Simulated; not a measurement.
# GaMo3: a trial structure relaxed, part 2 of 3

Aim: relax a trial structure of GaMo3 and see where it ends.

DFT PBE, scalar-relativistic, plane waves, PAW. The steps go on from the part before.

## (4) Coarse relaxation, continued

The end of the coarse run is made exact in the group found at a tolerance of 0.06 Å and reduced to its primitive cell.

The input, input.yaml:

```yaml
crystal:
  lattice:
    - [0.0, 3.140203655, 3.140203655]
    - [3.140203655, 0.0, 3.140203655]
    - [3.140203655, 3.140203655, 0.0]
  atoms:
    - { symbol: Ga, position: [0.0, 0.0, 0.0] }
    - { symbol: Mo, position: [0.25, 0.25, 0.25] }
    - { symbol: Mo, position: [0.5, 0.5, 0.5] }
    - { symbol: Mo, position: [0.75, 0.75, 0.75] }
basis:
  ecutwfc: 420
kpoints:
  mp_grid: { grid: [6, 6, 6] }
hamiltonian:
  xc: pbe
scf:
  occupations: { method: gaussian, width: 0.1 }
  lower_state_search: "off"
output:
  forces: true
  stress: true
  eigenvalues: true
relax:
  adjacent_minimum: "off"
  f_tol: 0.04
  max_steps: 70
  cell: { stress_tol: 0.4 }
```

Command:

```console
$ dft run input.yaml --threads 1 --pin off --max-ram 2560MiB --backend cpu --events-out ev --progress --plain --runs-dir out
```

Standard output:

```text
Warning: RAYON_NUM_THREADS=1 ignored (pool sized by the plan → 1); use --threads N
Engine: dft, aarch64-unknown-linux-gnu
Pseudopotentials: kind: paw
Pseudopotential: Ga, paw, valence charge 13, recommended cutoff 420 eV (normal), Ga.paw
Pseudopotential: Mo, paw, valence charge 14, recommended cutoff 420 eV (normal), Mo.paw
Functional definition: PBE
  parameter kappa = 0.804
  parameter beta = 0.06672455060314922
  exchange = pbe_x(kappa = kappa, mu = beta*pi^2/3)
  correlation = pbe_c(beta = beta)
Crystal: 4 atoms, lattice volume = 61.930 Å³
Basis set: ecut = 420 eV, 1243 PW (Γ), exchange–correlation on 60×60×60 points (8 copies of the dense FFT grid, shifted against one another)
Bands: 33, of which v1, the nominal top of the filled ones, is band 28 counted from 1 (27 counted from 0)
Symmetry: 48 space group operations
Space group: Fm-3m (ITA 225), of the structure as read, at distance tolerance 4.0e-5 Å
k-points: 16 of 216
Non-local potential: Ga, projectors of the file, l = 0: 2, l = 1: 2, l = 2: 3, l = 3: 1
Non-local potential: Mo, projectors of the file, l = 0: 3, l = 1: 2, l = 2: 2, l = 3: 1
PAW form: soft (Blöchl's): semilocal exchange-correlation on the pseudo side does not see the compensation charge
PAW one-centre angular grid: Ga, 590 points (default); XC on 64 Gauss nodes
PAW one-centre angular grid: Mo, 590 points (default); XC on 64 Gauss nodes
Initial density: superposition of atomic densities (neutral atoms: chi_scale 0, normalization atom), corrected by the library's trained network
Initial wavefunctions: pseudopotential atomic-orbital guess
Functional: x = pbe(κ = 0.804, μ = 0.2195149727645171), c = pbe(β = 0.06672455060314922)
SCF iter   1: F=—  HF=-18650.667129 eV  |F-HF|=—  |Δ(HF+E_count)|=         —  Δρ=6.14e-3  dr2=7.24e-3  ethr=1.77e-3  ⟨swp⟩=5.2  Hψ=1848  notcnv=0
preconditioner: auto → Kerker (q_TF=auto, 2.675 Å⁻¹)  [metal: Δε(μ)=0.024 eV  Ē_g=8.215 eV  σ=0.100 eV  W_gap=0.13  n_scr=14 (ndim 8)  ℏωp=26.3 eV  f_vac=0.000  D(μ)=5.21/eV (n_scr^D=58)]
SCF iter   2: F=—  HF=-18650.668042 eV  |F-HF|=—  |Δ(HF+E_count)|=   9.13e-4  Δρ=3.43e-3  dr2=2.31e-3  ethr=1.32e-5  ⟨swp⟩=1.6  Hψ=707  notcnv=0
SCF iter   3: F=—  HF=-18650.668105 eV  |F-HF|=—  |Δ(HF+E_count)|=   6.30e-5  Δρ=5.70e-4  dr2=1.33e-4  ethr=4.20e-6  ⟨swp⟩=2.0  Hψ=596  notcnv=0
SCF iter   4: F=—  HF=-18650.667991 eV  |F-HF|=—  |Δ(HF+E_count)|=   1.14e-4  Δρ=2.45e-4  dr2=2.87e-5  ethr=2.42e-7  ⟨swp⟩=2.0  Hψ=721  notcnv=0
SCF iter   5: F=—  HF=-18650.667996 eV  |F-HF|=—  |Δ(HF+E_count)|=   5.71e-6  Δρ=4.96e-5  dr2=8.90e-7  ethr=5.22e-8  ⟨swp⟩=2.4  Hψ=638  notcnv=0
SCF iter   6: F=-18650.667996 eV  HF=-18650.667996 eV  |F-HF|=9.10e-9  |Δ(HF+E_count)|=   2.25e-8  Δρ=1.15e-5  dr2=5.03e-8  ethr=1.82e-10  ⟨swp⟩=5.4  Hψ=1975  notcnv=0
SCF 1 converged in 6 iterations: F = -18650.667996 eV  dr2 = 5.03e-8
relax step   1: F+E_penalty+E_count = -18650.66799627 eV  Δ(F+E_penalty+E_count) = +0.000e0 eV  max|allowed force component| = 2.544e-17 eV/Å  Δτ_max = 0.0000 Å  P = +0.612 GPa  Ω = 61.930 Å³  (6 SCF iters, dr2 threshold 1.00e-7 eV, accepted)
Crystal: 4 atoms, lattice volume = 62.374 Å³
Initial density: handed on by an earlier stage of this run
Initial wavefunctions: those handed on with the density
iter 1 solved again at ethr=2.22e-7 eV; its pass at ethr=3.10e-3 eV (dr2=1.22e-4 eV) is discarded
SCF iter   1: F=—  HF=-18650.667386 eV  |F-HF|=—  |Δ(HF+E_count)|=         —  Δρ=4.15e-4  dr2=1.06e-4  ethr=2.22e-7  ⟨swp⟩=2.4  Hψ=2482  notcnv=0
preconditioner: auto → Kerker (q_TF=auto, 2.672 Å⁻¹)  [metal: Δε(μ)=0.027 eV  Ē_g=8.170 eV  σ=0.100 eV  W_gap=0.15  n_scr=14 (ndim 8)  ℏωp=26.2 eV  f_vac=0.000  D(μ)=5.18/eV (n_scr^D=58)]
SCF iter   2: F=—  HF=-18650.667388 eV  |F-HF|=—  |Δ(HF+E_count)|=   2.19e-6  Δρ=2.53e-4  dr2=3.57e-5  ethr=1.93e-7  ⟨swp⟩=1.0  Hψ=528  notcnv=0
SCF iter   3: F=—  HF=-18650.667389 eV  |F-HF|=—  |Δ(HF+E_count)|=   7.57e-7  Δρ=4.79e-5  dr2=1.23e-6  ethr=6.49e-8  ⟨swp⟩=2.0  Hψ=741  notcnv=0
iter 4 did not close the SCF: its close was put off for the readings that it lacked (scf_convergence_deferred on its scf_iter line)
SCF iter   4: F=-18650.667388 eV  HF=-18650.667389 eV  |F-HF|=9.26e-8  |Δ(HF+E_count)|=   5.41e-7  Δρ=1.44e-5  dr2=1.20e-7  ethr=2.24e-9  ⟨swp⟩=2.0  Hψ=761  notcnv=0
iter 5 did not close the SCF: its close was put off for the readings that it lacked (scf_convergence_deferred on its scf_iter line)
SCF iter   5: F=-18650.667389 eV  HF=-18650.667389 eV  |F-HF|=7.22e-9  |Δ(HF+E_count)|=   2.60e-8  Δρ=5.39e-6  dr2=1.29e-8  ethr=2.19e-10  ⟨swp⟩=2.0  Hψ=750  notcnv=0
SCF iter   6: F=-18650.667389 eV  HF=-18650.667389 eV  |F-HF|=4.07e-10  |Δ(HF+E_count)|=   2.47e-9  Δρ=9.66e-7  dr2=7.40e-10  ethr=2.34e-11  ⟨swp⟩=1.9  Hψ=1494  notcnv=0
SCF 2 converged in 6 iterations: F = -18650.667389 eV  dr2 = 7.40e-10
relax step   2: F+E_penalty+E_count = -18650.66738855 eV  Δ(F+E_penalty+E_count) = +6.077e-4 eV  max|allowed force component| = 6.708e-17 eV/Å  Δτ_max = 0.0000 Å  P = -0.933 GPa  Ω = 62.374 Å³  energy of the carried Pulay correction = -1.497e-4 eV  (6 SCF iters, dr2 threshold 4.00e-7 eV, rejected (line search))
Crystal: 4 atoms, lattice volume = 62.105 Å³
iter 1 solved again at ethr=8.07e-8 eV; its pass at ethr=3.10e-3 eV (dr2=4.44e-5 eV) is discarded
SCF iter   1: F=—  HF=-18650.668274 eV  |F-HF|=—  |Δ(HF+E_count)|=         —  Δρ=2.52e-4  dr2=3.85e-5  ethr=8.07e-8  ⟨swp⟩=2.5  Hψ=2499  notcnv=0
preconditioner: auto → Kerker (q_TF=auto, 2.674 Å⁻¹)  [metal: Δε(μ)=0.024 eV  Ē_g=8.192 eV  σ=0.100 eV  W_gap=0.14  n_scr=14 (ndim 8)  ℏωp=26.2 eV  f_vac=0.000  D(μ)=5.20/eV (n_scr^D=58)]
SCF iter   2: F=—  HF=-18650.668275 eV  |F-HF|=—  |Δ(HF+E_count)|=   7.50e-7  Δρ=1.54e-4  dr2=1.29e-5  ethr=7.00e-8  ⟨swp⟩=1.0  Hψ=528  notcnv=0
SCF iter   3: F=—  HF=-18650.668268 eV  |F-HF|=—  |Δ(HF+E_count)|=   6.94e-6  Δρ=2.81e-5  dr2=4.05e-7  ethr=2.35e-8  ⟨swp⟩=2.1  Hψ=691  notcnv=0
SCF iter   4: F=—  HF=-18650.668268 eV  |F-HF|=—  |Δ(HF+E_count)|=   2.85e-7  Δρ=8.13e-6  dr2=3.70e-8  ethr=7.36e-10  ⟨swp⟩=2.0  Hψ=759  notcnv=0
SCF iter   5: F=—  HF=-18650.668268 eV  |F-HF|=—  |Δ(HF+E_count)|=   1.66e-8  Δρ=3.24e-6  dr2=4.64e-9  ethr=6.72e-11  ⟨swp⟩=2.1  Hψ=773  notcnv=0
SCF iter   6: F=-18650.668268 eV  HF=-18650.668268 eV  |F-HF|=2.22e-10  |Δ(HF+E_count)|=  7.93e-10  Δρ=6.51e-7  dr2=3.30e-10  ethr=4.65e-12  ⟨swp⟩=4.0  Hψ=1611  notcnv=0
SCF 3 converged in 6 iterations: F = -18650.668268 eV  dr2 = 3.30e-10
relax step   3: F+E_penalty+E_count = -18650.66826818 eV  Δ(F+E_penalty+E_count) = -2.719e-4 eV  max|allowed force component| = 1.874e-16 eV/Å  Δτ_max = 0.0000 Å  P = -0.004 GPa  Ω = 62.105 Å³  energy of the carried Pulay correction = -5.916e-5 eV  (6 SCF iters, accepted)
Initial wavefunctions: pseudopotential atomic-orbital guess (no wavefunctions were taken with the density)
iter 1 solved again at ethr=3.07e-8 eV; its pass at ethr=3.10e-3 eV (dr2=1.69e-5 eV) is discarded
SCF iter   1: F=—  HF=-18650.668328 eV  |F-HF|=—  |Δ(HF+E_count)|=         —  Δρ=6.72e-6  dr2=6.12e-9  ethr=3.07e-8  ⟨swp⟩=3.1  Hψ=3243  notcnv=0
preconditioner: auto → Kerker (q_TF=auto, 2.674 Å⁻¹)  [metal: Δε(μ)=0.025 eV  Ē_g=8.191 eV  σ=0.100 eV  W_gap=0.14  n_scr=14 (ndim 8)  ℏωp=26.2 eV  f_vac=0.000  D(μ)=5.20/eV (n_scr^D=58)]
SCF iter   2: F=—  HF=-18650.668330 eV  |F-HF|=—  |Δ(HF+E_count)|=   1.84e-6  Δρ=3.91e-6  dr2=3.08e-9  ethr=1.11e-11  ⟨swp⟩=2.8  Hψ=1012  notcnv=0
iter 3 did not close the SCF: its close was put off for the readings that it lacked (scf_convergence_deferred on its scf_iter line)
SCF iter   3: F=-18650.668330 eV  HF=-18650.668330 eV  |F-HF|=3.93e-10  |Δ(HF+E_count)|=  1.78e-10  Δρ=1.03e-6  dr2=2.01e-10  ethr=5.60e-12  ⟨swp⟩=2.0  Hψ=665  notcnv=0
iter 4 did not close the SCF: its close was put off for the readings that it lacked (scf_convergence_deferred on its scf_iter line)
SCF iter   4: F=-18650.668330 eV  HF=-18650.668330 eV  |F-HF|=3.64e-11  |Δ(HF+E_count)|=  2.22e-10  Δρ=2.34e-7  dr2=4.80e-11  ethr=1.00e-12  ⟨swp⟩=2.0  Hψ=608  notcnv=0
iter 5 did not close the SCF: its close was put off for the readings that it lacked (scf_convergence_deferred on its scf_iter line)
SCF iter   5: F=-18650.668330 eV  HF=-18650.668330 eV  |F-HF|=0.00e0  |Δ(HF+E_count)|=  3.64e-12  Δρ=9.60e-8  dr2=6.19e-12  ethr=1.00e-12  ⟨swp⟩=1.0  Hψ=528  notcnv=0
iter 6 did not close the SCF: its close was put off for the readings that it lacked (scf_convergence_deferred on its scf_iter line)
SCF iter   6: F=-18650.668330 eV  HF=-18650.668330 eV  |F-HF|=0.00e0  |Δ(HF+E_count)|=  3.64e-12  Δρ=2.92e-8  dr2=5.36e-13  ethr=1.00e-12  ⟨swp⟩=1.0  Hψ=528  notcnv=0
SCF iter   7: F=-18650.668330 eV  HF=-18650.668330 eV  |F-HF|=3.64e-12  |Δ(HF+E_count)|=  7.28e-12  Δρ=5.66e-9  dr2=2.15e-14  ethr=1.00e-12  ⟨swp⟩=1.3  Hψ=1137  notcnv=0
SCF 4 converged in 7 iterations: F = -18650.668330 eV  dr2 = 2.15e-14
relax step   4: F+E_penalty+E_count = -18650.66832985 eV  Δ(F+E_penalty+E_count) = -6.167e-5 eV  max|allowed force component| = 1.804e-16 eV/Å  Δτ_max = 0.0000 Å  P = -0.005 GPa  Ω = 62.105 Å³  stress off target by 4.83e-3 GPa  SCF on the basis re-selected at this cell (its energy is not comparable with the rows above)  (7 SCF iters)
basis re-selected at this cell: Δ(F+E_penalty+E_count) = -6.167e-5 eV, ΔP = -0.001 GPa vs the last step (what re-selecting the basis moved, of the pressure what is left beyond the Pulay correction that the steps carried, after the strain that the cell walked since its last selection, with what the two solves' SCF thresholds leave and, on support functions, any second-order correction that the steps lacked; it is no measure of the basis error at this ecutwfc). This SCF's stress stands 4.83e-3 GPa from its target on what of the cell is left free (relax.cell.stress_tol is 4.00e-1 GPa) and its largest allowed force component is 1.80e-16 eV/Å (relax.f_tol is 4.00e-2 eV/Å): within both
SCF converged after 7 iterations
Free energy (F): -18650.668330 eV
Harris-Foulkes:  -18650.668330 eV  (|F-HF|=3.64e-12)
Internal energy: -18650.642316 eV  (E = F + TS)
E sigma→0 (E₀):  -18650.655323 eV
Entropy (-TS):   -0.026014 eV (-6.504 meV/atom)
Fermi energy:    18.856855 eV
--- Per-component energies (eV) ---
  E_band       = -162.912737
  E_kinetic    = 1440.745283
  E_local      = -3981.302384  (includes V_loc(G=0)·N_el)
  E_nonlocal   = 853.929829
  E_hartree    = 1556.182935
  E_xc         = -620.092496
  E_vxc        = -745.825196  (∫ρ·V_xc dr)
  E_paw        = -11592.725076  (= ΣΔE_a)
  E_vpaw       = -842.826152  (= ΣTr[D̂ρ^β])
  E_aug_tail   = 0.000015  (compensation charges beyond the density's cutoff)
  E_ewald      = -6307.380423
  E_smearing   = -0.026014  (= −TS)
  E_closure    = -0.000000  (closes the sum)
  Σ components = -18650.668330   (vs F -18650.668330, Δ=0.00e0)
--- Forces (eV/Å), atoms counted from 1 ---
  atom   1  Ga     0.00000000    -0.00000000    -0.00000000
  atom   2  Mo     0.00000000     0.00000000     0.00000000
  atom   3  Mo     0.00000000    -0.00000000     0.00000000
  atom   4  Mo    -0.00000000    -0.00000000    -0.00000000
  max |Σ_I F_I| component: 2.78e-17 eV/Å
--- Stress (GPa, compression-positive) ---
       -0.004829      -0.000000      -0.000000
       -0.000000      -0.004829      -0.000000
       -0.000000      -0.000000      -0.004829
  P = ⅓ Tr σ = -0.0048 GPa (-0.048 kbar)
--- Band table (eV; the first three rows and the last of 16) ---
  k-point 0: bands = ["-42.2406", "-41.7841", "-41.7791", "-16.4663", "-16.4663", "-16.4663", "-16.0505", "-16.0505", "-16.0505", "-15.6402", "-15.6402", "-15.6402", "4.3677", "4.3677", "4.3677", "4.3795", "4.3795", "9.6997", "14.8255", "14.8255", "15.2560", "15.2560", "15.2560", "17.0286", "17.0286", "17.0286", "20.7234", "20.7234", "20.7234", "20.9364", "20.9364", "21.6440", "21.6440"]
  k-point 1: bands = ["-42.2292", "-41.7889", "-41.7863", "-16.4950", "-16.4950", "-16.4934", "-16.0197", "-16.0197", "-15.9690", "-15.6975", "-15.6419", "-15.6419", "4.3626", "4.3665", "4.3665", "4.3845", "4.3845", "10.0587", "14.6789", "14.6789", "14.9053", "15.7610", "15.7610", "16.9792", "16.9792", "16.9816", "19.7074", "20.0821", "20.0821", "20.8471", "20.8471", "21.6505", "21.6505"]
  k-point 2: bands = ["-42.2048", "-41.8063", "-41.7943", "-16.5431", "-16.5431", "-16.5015", "-15.9683", "-15.9683", "-15.8939", "-15.7699", "-15.6443", "-15.6443", "4.3532", "4.3641", "4.3641", "4.3942", "4.3942", "10.9344", "14.3941", "14.7755", "14.7755", "16.2175", "16.2175", "16.3256", "17.2206", "17.2206", "18.9865", "19.0280", "19.0280", "20.7702", "20.7702", "21.2113", "21.2113"]
  k-point 15: bands = ["-42.1741", "-41.8218", "-41.8108", "-16.6893", "-16.5970", "-16.4023", "-16.0926", "-15.8046", "-15.7906", "-15.7526", "-15.6796", "-15.6629", "4.3446", "4.3563", "4.3617", "4.3892", "4.4012", "11.5244", "14.2799", "14.6345", "15.7634", "16.3807", "16.4890", "16.5050", "17.3479", "17.4293", "18.2644", "19.0015", "19.4969", "19.5563", "20.2837", "20.4202", "21.0267"]
--- Relaxed structure (3 steps of the walk, 2 accepted, 1 SCFs on fresh bases) ---
  F+E_penalty+E_count = -18650.66832985 eV   max|allowed force component| = 1.804e-16 eV/Å   (the final SCF, on the basis selected at the relaxed cell)
  cell:  # Å, volume = 62.1053 Å³
    - [2.3884556404198077e-35, 3.1431579499279425, 3.1431579499279425]
    - [3.1431579499279425, 2.2690328583988175e-35, 3.1431579499279425]
    - [3.1431579499279425, 3.1431579499279425, 8.359594741469328e-36]
  atoms:
    - { symbol: Ga, position: [-5.1808237944938186e-36, 5.330558586242195e-36, 5.210770752843494e-36] }
    - { symbol: Mo, position: [0.25, 0.25, 0.25] }
    - { symbol: Mo, position: [0.5, 0.5, 0.5] }
    - { symbol: Mo, position: [0.75, 0.75, 0.75] }
```

Wall time 7 s (1 thread of Arm Neoverse V2, shared host); peak memory 0.34 GiB.

The steps of the relaxation:

```
step  energy from step 1 (eV/cell)  largest force component (eV/Å)  pressure (GPa)  volume (Å³)
   1                        0.0000                          0.0000            0.61        61.93
   2                        0.0006                          0.0000           -0.93        62.37
   3                       -0.0003                          0.0000            0.00        62.11
   4                       -0.0003                          0.0000            0.00        62.11
```

Step 1 is the start. Step 4 repeats the geometry before it on a plane-wave basis chosen anew for that cell, so its energy need not be comparable with the rows above. Step 2 was tried and not accepted.

Lengths and angles in the start's conventional setting:

|  | before | after | change |
| --- | --- | --- | --- |
| a (Å) | 6.280 | 6.286 | +0.1 % |
| b (Å) | 6.280 | 6.286 | +0.1 % |
| c (Å) | 6.280 | 6.286 | +0.1 % |
| volume (Å³/atom) | 15.48 | 15.53 | +0.3 % |
| shortest distance (Å) | 2.719 | 2.722 | +0.1 % |
| space group (0.01 Å) | Fm-3m | Fm-3m | same |

Forces and stress were held to the start's 48 operations: a distortion of lower symmetry was not tested.

## (5) Spin check on a coarse mesh

The input, input.yaml:

```yaml
crystal:
  lattice:
    - [0.0, 3.1431579499, 3.1431579499]
    - [3.1431579499, 0.0, 3.1431579499]
    - [3.1431579499, 3.1431579499, 0.0]
  atoms:
    - { symbol: Ga, position: [0.0, 0.0, 0.0] }
    - { symbol: Mo, position: [0.25, 0.25, 0.25], spin: 1.0 }
    - { symbol: Mo, position: [0.5, 0.5, 0.5], spin: 1.0 }
    - { symbol: Mo, position: [0.75, 0.75, 0.75], spin: 1.0 }
basis:
  ecutwfc: 420
kpoints:
  mp_grid: { grid: [6, 6, 6] }
hamiltonian:
  xc: pbe
scf:
  occupations: { method: gaussian, width: 0.1 }
  lower_state_search: "off"
output:
  forces: true
  stress: true
  eigenvalues: true
  populations: true
magnetization:
  spin_polarized: true
```

Command:

```console
$ dft run input.yaml --threads 1 --pin off --max-ram 2560MiB --backend cpu --events-out ev --progress --plain --runs-dir out
```

Standard output (excerpt; [...] marks lines left out):

```text
[...]
SCF converged after 16 iterations
Magnetization: -0.0000 μB (27.5000 up, 27.5000 down)
Absolute magnetization: 0.0000 μB (∫|ρ↑−ρ↓|, with the PAW one-centre terms)
Spin contamination: 0.0000 ħ² per cell (⟨S²⟩ above its minimum at these occupations)
[...]
       -0.004854       0.000000       0.000000
       -0.000000      -0.004854      -0.000000
       -0.000000       0.000000      -0.004854
  P = ⅓ Tr σ = -0.0049 GPa (-0.049 kbar)
--- Band table (eV; the first three rows and the last of 32) ---
[...]
--- Löwdin populations: 4 sites ---
  site symbol       q [e]    m [muB]
     0     Ga     13.5415    -0.0000
     1     Mo     13.7879     0.0000
     2     Mo     13.6835    -0.0000
     3     Mo     13.7879     0.0000
  spilling = 0.003620 (of n_electrons = 55.000000)
```

It took 7 s on 1 thread of Arm Neoverse V2, shared host; peak memory 0.35 GiB.

Per atom:

```csv
atom,Löwdin electrons
Ga1,13.54
Mo2,13.79
Mo3,13.68
Mo4,13.79
```

The Löwdin counts miss 0.20 of the 55 electrons, which the atomic orbitals do not span, so they are no charges.

The same cell is solved with trial moments on Mo. The largest site moment that stays is 0.00 μB and the cell's total 0.00 μB. The workflow keeps spin only above 0.25 μB on a site, so the next run goes without spin.

[end of part 2 of 3]
